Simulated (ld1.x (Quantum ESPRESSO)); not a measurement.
**Changing the settings of a TM potential for Fr**

Aim: generate and test one potential in full, then change one design choice at a time and see what happens to hardness, ghosts and transferability.

Method: ld1.x (Quantum ESPRESSO) 7.5, PBE, scalar-relativistic.

9 further runs of the same task are left out: 8 that didn't finish, 1 set aside as unsound or not needed.

## (1) The atom and the settings

Typed settings, in words:

```json
{
 "element": "francium (Fr, Z = 87)",
 "type": "norm-conserving Troullier–Martins (Kleinman–Bylander form)",
 "frozen core": "[Rn]",
 "valence charge": "1",
 "reference configuration": "7s1 7p0",
 "partial waves": "7s (bound): rc 4.20 bohr; 7p (bound, empty): rc 4.20 bohr; 6d channel at -0.15 Ry: rc 3.25 bohr",
 "local potential": "the d channel",
 "core correction": "a·sin(br)/r model core inside 1.75 bohr"
}
```

The outer shells as boxes (Hund's rule for the drawing; the calculation is spin-unpolarised):

```
[Rn] core
7s [↑ ]
7p [  ][  ][  ]
```

The nodes and maxima of the atom's own shells, from an earlier all-electron run, set the scale for the radii.

All-electron outer shells of the reference configuration (PBE, scalar-relativistic, ld1.x):

| shell | level (eV) | outermost node (bohr) | outermost maximum (bohr) |
| --- | --- | --- | --- |
| 6p | -12.21 | 1.01 | 1.93 |
| 7s | -2.17 | 2.12 | 4.58 |
| 7p | -0.61 | 2.81 | 7.00 |
| 6d | -0.22 | 1.29 | 4.81 |

## (2) The first potential

The input, Fr.in:

```
 &input
   title='Fr', zed=87., rel=1, dft='PBE', iswitch=3,
   config='[Rn] 6d-2 7s1 7p0',
   nld=3, rlderiv=4.55, eminld=-2.0, emaxld=5.0, deld=0.02
 /
 &inputp
   pseudotype=2, tm=.true., lloc=2,
   nlcc=.true., rcore=1.75,
   file_pseudopw='Fr.UPF', file_wfcaegen='ae.wfc', file_wfcncgen='nc.wfc', file_beta='beta', file_chi='chi'
 /
3
7S  1  0   1.00   0.00  4.20  4.20  0.0
7P  2  1   0.00   0.00  4.20  4.20  0.0
6D  3  2  -2.00  -0.15  3.25  3.25  0.0
 &test
   configts(1)='7s1 7p0'
 /
```

Launch:

```
$ ld1.x < Fr.in > Fr.out
```

What the program wrote to Fr.out (without the banner and most projector matrices):

```text
     Program LD1 v.7.5
     --------------------------- All-electron run ----------------------------

     Fr
     scalar relativistic calculation

     atomic number is 87.00
     dft =PBE   lsd =0 sic =0 latt =0  beta=0.20 tr2=1.0E-14
     Exchange-correlation= PBE
                           (   1   4   3   4   0   0   0)
     mesh =1287 r(mesh) = 100.39294 a.u. xmin = -7.00 dx = 0.01250
     1 Ry =  13.60569312 eV, c = 137.03599908

     n l     nl                  e(Ry)          e(Ha)          e(eV)
     1 0     1S 1( 2.00)     -7454.2557     -3727.1278   -101420.3152
     2 0     2S 1( 2.00)     -1363.6448      -681.8224    -18553.3321
     2 1     2P 1( 6.00)     -1152.1225      -576.0612    -15675.4247
     3 0     3S 1( 2.00)      -336.3703      -168.1851     -4576.5508
     3 1     3P 1( 6.00)      -276.7859      -138.3930     -3765.8646
     4 0     4S 1( 2.00)       -81.3830       -40.6915     -1107.2723
     4 1     4P 1( 6.00)       -61.8903       -30.9452      -842.0611
     3 2     3D 1(10.00)      -220.7715      -110.3858     -3003.7498
     5 0     5S 1( 2.00)       -16.3009        -8.1504      -221.7846
     5 1     5P 1( 6.00)       -10.5502        -5.2751      -143.5433
     4 2     4D 1(10.00)       -40.8189       -20.4095      -555.3701
     6 0     6S 1( 2.00)        -2.0914        -1.0457       -28.4553
     5 2     5D 1(10.00)        -4.2350        -2.1175       -57.6198
     4 3     4F 1(14.00)       -17.9464        -8.9732      -244.1736
     6 1     6P 1( 6.00)        -0.8972        -0.4486       -12.2075
     7 0     7S 1( 1.00)        -0.1594        -0.0797        -2.1693
     7 1     7P 1( 0.00)        -0.0445        -0.0223        -0.6055

     final scf error:  1.7E-15 reached in  26 iterations

     Etot =  -48517.208602 Ry,  -24258.604301 Ha, -660110.251428 eV

     Ekin =   55907.774861 Ry,   27953.887430 Ha,  760664.027947 eV
     Encl = -121919.753412 Ry,  -60959.876706 Ha,-1658802.750553 eV
     Eh   =   18350.519882 Ry,    9175.259941 Ha,  249671.542162 eV
     Exc  =    -855.749933 Ry,    -427.874967 Ha,  -11643.070984 eV

     normalization and overlap integrals

     s(1S/1S) =  1.000000  <r> =   0.0148  <r2> =    0.0003  r(max) =   0.0090
     s(2S/2S) =  1.000000  <r> =   0.0622  <r2> =    0.0046  r(max) =   0.0528
     s(2P/2P) =  1.000000  <r> =   0.0572  <r2> =    0.0040  r(max) =   0.0443
     s(3S/3S) =  1.000000  <r> =   0.1604  <r2> =    0.0295  r(max) =   0.1491
     s(3P/3P) =  1.000000  <r> =   0.1635  <r2> =    0.0310  r(max) =   0.1491
     s(4S/4S) =  1.000000  <r> =   0.3501  <r2> =    0.1382  r(max) =   0.3317
     s(4P/4P) =  1.000000  <r> =   0.3751  <r2> =    0.1597  r(max) =   0.3531
     s(3D/3D) =  1.000000  <r> =   0.1484  <r2> =    0.0258  r(max) =   0.1220
     s(5S/5S) =  1.000000  <r> =   0.7497  <r2> =    0.6284  r(max) =   0.7023
     s(5P/5P) =  1.000000  <r> =   0.8475  <r2> =    0.8070  r(max) =   0.7859
     s(4D/4D) =  1.000000  <r> =   0.3914  <r2> =    0.1764  r(max) =   0.3576
     s(6S/6S) =  1.000000  <r> =   1.7622  <r2> =    3.4830  r(max) =   1.5826
     s(5D/5D) =  1.000000  <r> =   1.0341  <r2> =    1.2213  r(max) =   0.9018
     s(4F/4F) =  1.000000  <r> =   0.3972  <r2> =    0.1863  r(max) =   0.3156
     s(6P/6P) =  1.000000  <r> =   2.2592  <r2> =    5.7989  r(max) =   1.9330
     s(7S/7S) =  1.000000  <r> =   5.5138  <r2> =   34.7146  r(max) =   4.5795
     s(7P/7P) =  1.000000  <r> =   8.5605  <r2> =   84.0923  r(max) =   7.0048

     ------------------------ End of All-electron run ------------------------

     --------------------- Generating NC pseudopotential ---------------------

      Generating local pot.: lloc=2, matching radius rcloc =   3.2500

      Computing core charge for nlcc:

       r > 1.77 : true rho core
       r < 1.77 : rho core = a sin(br)/r    a=   5.33  b=   1.34

      Integrated core pseudo-charge :  12.88

      Wfc   7S  rcut= 4.196  Using Troullier-Martins method

      Wfc   7P  rcut= 4.196  Using Troullier-Martins method

     ------------------- End of pseudopotential generation -------------------

     [... the all-electron block is printed once more ...]


     Computing logarithmic derivative in   4.55107
     Computing logarithmic derivative in   4.55107
     Computing the partial wave expansion
     R is outside the sphere for l=    0 j= 0.00
     R is outside the sphere for l=    1 j= 0.00
       no projector for channel:   2

     ---------------------- Testing the pseudopotential ----------------------

     Fr
     scalar relativistic calculation

     atomic number is 87.00   valence charge is  1.00
     dft =PBE   lsd =0 sic =0 latt =0  beta=0.20 tr2=1.0E-14
     mesh =1287 r(mesh) = 100.39294 xmin = -7.00 dx = 0.01250

     n l     nl             e AE (Ry)        e PS (Ry)    De AE-PS (Ry)
     1 0     7S   1( 1.00)       -0.15944       -0.15944        0.00000
     2 1     7P   1( 0.00)       -0.04450       -0.04450       -0.00000

     eps = 6.8E-17  iter =  4

     Etot =  -48517.208602 Ry,  -24258.604301 Ha, -660110.251428 eV
     Etotps =   -12.292062 Ry,      -6.146031 Ha,    -167.242023 eV

     Ekin =       0.091299 Ry,       0.045649 Ha,       1.242180 eV
     Encl =      -0.429826 Ry,      -0.214913 Ha,      -5.848084 eV
     Ehrt =       0.163480 Ry,       0.081740 Ha,       2.224259 eV
     Ecxc =     -12.236014 Ry,      -6.118007 Ha,    -166.479453 eV
     (Ecc =     -11.993166 Ry,      -5.996583 Ha,    -163.175343 eV)
     Epseu=       0.119000 Ry,       0.059500 Ha,       1.619076 eV

     ---------------------- End of pseudopotential test ----------------------
```

It took 0.83 s on 1 thread of Neoverse-V2, shared host. (Generation and the later configuration tests together.)

Partial waves on a coarse radial grid (AE all-electron, PS pseudo):

| r (bohr) | 7s AE | 7s PS | 7p AE | 7p PS |
| --- | --- | --- | --- | --- |
| 0.210 | -0.0489 | 0.0074 | -0.0220 | 0.0061 |
| 0.420 | 0.0304 | 0.0153 | -0.0036 | 0.0230 |
| 0.630 | 0.1294 | 0.0240 | 0.0784 | 0.0464 |
| 0.840 | 0.0148 | 0.0342 | 0.0520 | 0.0707 |
| 1.050 | -0.1264 | 0.0462 | -0.0208 | 0.0904 |
| 1.260 | -0.2036 | 0.0608 | -0.0866 | 0.1019 |
| 1.470 | -0.2103 | 0.0785 | -0.1273 | 0.1047 |
| 1.680 | -0.1663 | 0.1000 | -0.1424 | 0.1008 |
| 1.890 | -0.0935 | 0.1259 | -0.1370 | 0.0933 |
| 2.100 | -0.0085 | 0.1563 | -0.1169 | 0.0854 |
| 2.310 | 0.0778 | 0.1911 | -0.0873 | 0.0793 |
| 2.520 | 0.1586 | 0.2297 | -0.0522 | 0.0764 |
| 2.730 | 0.2304 | 0.2705 | -0.0144 | 0.0777 |
| 2.940 | 0.2919 | 0.3118 | 0.0239 | 0.0838 |
| 3.150 | 0.3430 | 0.3513 | 0.0616 | 0.0955 |
| 3.360 | 0.3840 | 0.3868 | 0.0977 | 0.1134 |
| 3.570 | 0.4161 | 0.4167 | 0.1318 | 0.1370 |
| 3.780 | 0.4401 | 0.4402 | 0.1636 | 0.1646 |
| 3.990 | 0.4571 | 0.4571 | 0.1930 | 0.1931 |
| 4.200 | 0.4681 | 0.4681 | 0.2200 | 0.2200 |
| 4.410 | 0.4740 | 0.4740 | 0.2445 | 0.2445 |
| 4.620 | 0.4755 | 0.4755 | 0.2667 | 0.2667 |
| 4.830 | 0.4733 | 0.4733 | 0.2866 | 0.2866 |
| 5.040 | 0.4682 | 0.4682 | 0.3043 | 0.3043 |
| 5.250 | 0.4604 | 0.4604 | 0.3198 | 0.3198 |
| 5.460 | 0.4505 | 0.4505 | 0.3332 | 0.3332 |

## (3) Configuration tests

The input, Fr.test.in:

```
 &input
   title='Fr', zed=87., rel=1, dft='PBE', iswitch=2,
   config='[Rn] 6d-2 7s1 7p0'
 /
 &test
   file_pseudo='Fr.UPF', nconf=3,
   configts(1)='7s1 7p0',
   configts(2)='7s0.5 7p0',
   configts(3)='7s0 7p1'
 /
```

Launch:

```
$ ld1.x < Fr.test.in > Fr.test.out
```

Fr.test.out, the pseudopotential blocks, each with the warnings that came before it:

```text
     ---------------------- Testing the pseudopotential ----------------------

     Fr
     scalar relativistic calculation

     atomic number is 87.00   valence charge is  1.00
     dft =PBE   lsd =0 sic =0 latt =0  beta=0.20 tr2=1.0E-14
     mesh =1287 r(mesh) = 100.39294 xmin = -7.00 dx = 0.01250

     n l     nl             e AE (Ry)        e PS (Ry)    De AE-PS (Ry)
     1 0     7S   1( 1.00)       -0.15944       -0.15944        0.00000
     2 1     7P   1( 0.00)       -0.04450       -0.04450       -0.00000

     eps = 1.5E-16  iter =  3

     Etot =  -48517.208602 Ry,  -24258.604301 Ha, -660110.251427 eV
     Etotps =   -12.292062 Ry,      -6.146031 Ha,    -167.242022 eV

     Ekin =       0.091299 Ry,       0.045649 Ha,       1.242180 eV
     Encl =      -0.429826 Ry,      -0.214913 Ha,      -5.848084 eV
     Ehrt =       0.163480 Ry,       0.081740 Ha,       2.224259 eV
     Ecxc =     -12.236014 Ry,      -6.118007 Ha,    -166.479454 eV
     (Ecc =     -11.993166 Ry,      -5.996583 Ha,    -163.175343 eV)
     Epseu=       0.119000 Ry,       0.059500 Ha,       1.619077 eV

     ---------------------- End of pseudopotential test ----------------------

     BEWARE! Errors in PS-KS equations
     Warning: n=1, l=0 expected 0 nodes, found 1
     Warning: n=2, l=1 expected 0 nodes, found 1
     ---------------------- Testing the pseudopotential ----------------------

     Fr
     [...]
     n l     nl             e AE (Ry)        e PS (Ry)    De AE-PS (Ry)
     1 0     7S   1( 0.50)       -0.29443       -0.34276        0.04833  !
     2 1     7P   1( 0.00)       -0.14746       -0.14746        0.00000

     eps = 5.7E-19  iter = 14

     Etot =  -48517.095869 Ry,  -24258.547934 Ha, -660108.717608 eV
     Etotps =   -12.164547 Ry,      -6.082274 Ha,    -165.507098 eV
     dEtot_ae =       0.112734 Ry
     dEtot_ps =       0.127515 Ry,   Delta E=      -0.014781 Ry

     [...]
     ---------------------- End of pseudopotential test ----------------------

     ---------------------- Testing the pseudopotential ----------------------

     Fr
     [...]
     n l     nl             e AE (Ry)        e PS (Ry)    De AE-PS (Ry)
     1 0     7S   1( 0.00)       -0.21564       -0.21564        0.00000
     2 1     7P   1( 1.00)       -0.09354       -0.09197       -0.00156

     eps = 8.9E-15  iter = 16

     Etot =  -48517.090508 Ry,  -24258.545254 Ha, -660108.644679 eV
     Etotps =   -12.173728 Ry,      -6.086864 Ha,    -165.632007 eV
     dEtot_ae =       0.118094 Ry
     dEtot_ps =       0.118334 Ry,   Delta E=      -0.000240 Ry

     [...]
     ---------------------- End of pseudopotential test ----------------------
```

1 test gave no usable energy difference (7s0.5 7p0).

Energies count from the reference configuration 7s1 7p0; the error is all-electron less pseudo.

| valence configuration | charge | ΔE all-electron (eV) | error AE − PS (meV) |
| --- | --- | --- | --- |
| 7s0 7p1 | 0 | 1.607 | -3.3 |

(Part 1 of 2 ends here.)
